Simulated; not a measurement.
# Hf4S8Cl: the cost of one run

Method: DFT PBE+D3(BJ), scalar-relativistic, plane waves, PAW.

2 further runs of the same task are left out: 2 set aside as unsound or not needed.

### 1 Starting point

The structure is trigonal, space group P3m1 (No. 156). The conventional cell has a = 7.026 Å, b = 7.026 Å, c = 20.140 Å, α = 90.00°, β = 90.00°, γ = 120.00°. Around Hf (site symmetry m) lie 6 S at 2.56 Å. Hf (site symmetry 3m) has 6 S at 2.56 Å in its first shell of neighbours. S (site symmetry 3m) is surrounded by 3 Hf at 2.56 Å. S (site symmetry m) is surrounded by 3 Hf at 2.56 Å. Around Cl (site symmetry 3m) lie 1 S at 3.00 Å.

As a file:

```cif
data_structure
_symmetry_space_group_name_H-M 'P3m1'
_symmetry_Int_Tables_number 156
_cell_length_a 7.0258
_cell_length_b 7.0258
_cell_length_c 20.1400
_cell_angle_alpha 90.000
_cell_angle_beta 90.000
_cell_angle_gamma 120.000
_cell_volume 860.95
loop_
_atom_site_label
_atom_site_type_symbol
_atom_site_symmetry_multiplicity
_atom_site_Wyckoff_symbol
_atom_site_fract_x
_atom_site_fract_y
_atom_site_fract_z
_atom_site_occupancy
Hf1 Hf 3 d 0.83333 0.66667 0.27656 1
Hf2 Hf 1 b 0.33333 0.66667 0.27656 1
S1 S 1 a 0.00000 0.00000 0.35452 1
S2 S 3 d 0.00000 0.50000 0.35452 1
S3 S 1 a 0.00000 0.00000 0.19861 1
S4 S 3 d 0.00000 0.50000 0.19861 1
Cl1 Cl 1 a 0.00000 0.00000 0.50348 1
```

This is the geometry at the first point of the grid.

### 2 Plan of the scan

Atoms count from 1 in the order of the input.

Cl is moved over the surface cell at a fixed height above a rigid substrate; the origin of the map has the adsorbate above S5; the height is held at 3.00 Å.

First coordinate, position of Cl13 along the first surface vector, from above S5: 6 values from 0.000 to 0.833, periodic. Second coordinate, position of Cl13 along the second surface vector, from above S5: 6 values from 0.000 to 0.833, periodic.

Nothing else is relaxed. Points are written as (first, second).

The two vectors of the plane (Å): (3.513, 0.000, 0.000); (-1.756, 3.042, 0.000).

### 3 The run at (0/6, 0/6) of the map's two axes

The cell repeats along c, and a dipole correction in the vacuum removes the field between the copies.

Input file input.yaml:

```yaml
crystal:
  lattice:
    - [7.0257866973, 0.0, 0.0]
    - [-3.5128933486, 6.0845097614, 0.0]
    - [0.0, 0.0, 20.1400029538]
  atoms:
    - { symbol: Hf, position: [0.0, 0.0, 0.2765640844] }
    - { symbol: Hf, position: [0.0, 0.5, 0.2765640844] }
    - { symbol: Hf, position: [0.5, 0.0, 0.2765640844] }
    - { symbol: Hf, position: [0.5, 0.5, 0.2765640844] }
    - { symbol: S, position: [0.1666666667, 0.3333333333, 0.3545184661] }
    - { symbol: S, position: [0.1666666667, 0.8333333333, 0.3545184661] }
    - { symbol: S, position: [0.6666666667, 0.3333333333, 0.3545184661] }
    - { symbol: S, position: [0.6666666667, 0.8333333333, 0.3545184661] }
    - { symbol: S, position: [0.1666666667, 0.3333333333, 0.1986097027] }
    - { symbol: S, position: [0.1666666667, 0.8333333333, 0.1986097027] }
    - { symbol: S, position: [0.6666666667, 0.3333333333, 0.1986097027] }
    - { symbol: S, position: [0.6666666667, 0.8333333333, 0.1986097027] }
    - { symbol: Cl, position: [0.1666666667, 0.3333333333, 0.5034757431], spin: 1.0 }
basis:
  ecutwfc: 420
kpoints:
  mp_grid: { grid: [6, 6, 1] }
hamiltonian:
  xc: pbe
  pseudopotentials: { kind: paw, paw: { folder: soft_1 } }
  dispersion: d3bj
scf:
  occupations: { method: gaussian, width: 0.05 }
output:
  forces: true
  eigenvalues: true
  populations: true
magnetization:
  spin_polarized: true
efield:
  axis: 3
  dipole_correction: true
  ramp_width: 0.04
```

The run is started by

```sh
$ dft run input.yaml --threads 2 --pin off --max-ram 6144MiB --backend cpu --events-out ev --progress --plain --runs-dir out
```

**Question.** How long does this run take on 2 threads of Intel Xeon 6975P-C (Granite Rapids), shared host, and how much memory does it need?

About 43 s, with a peak of 1.8 GiB.
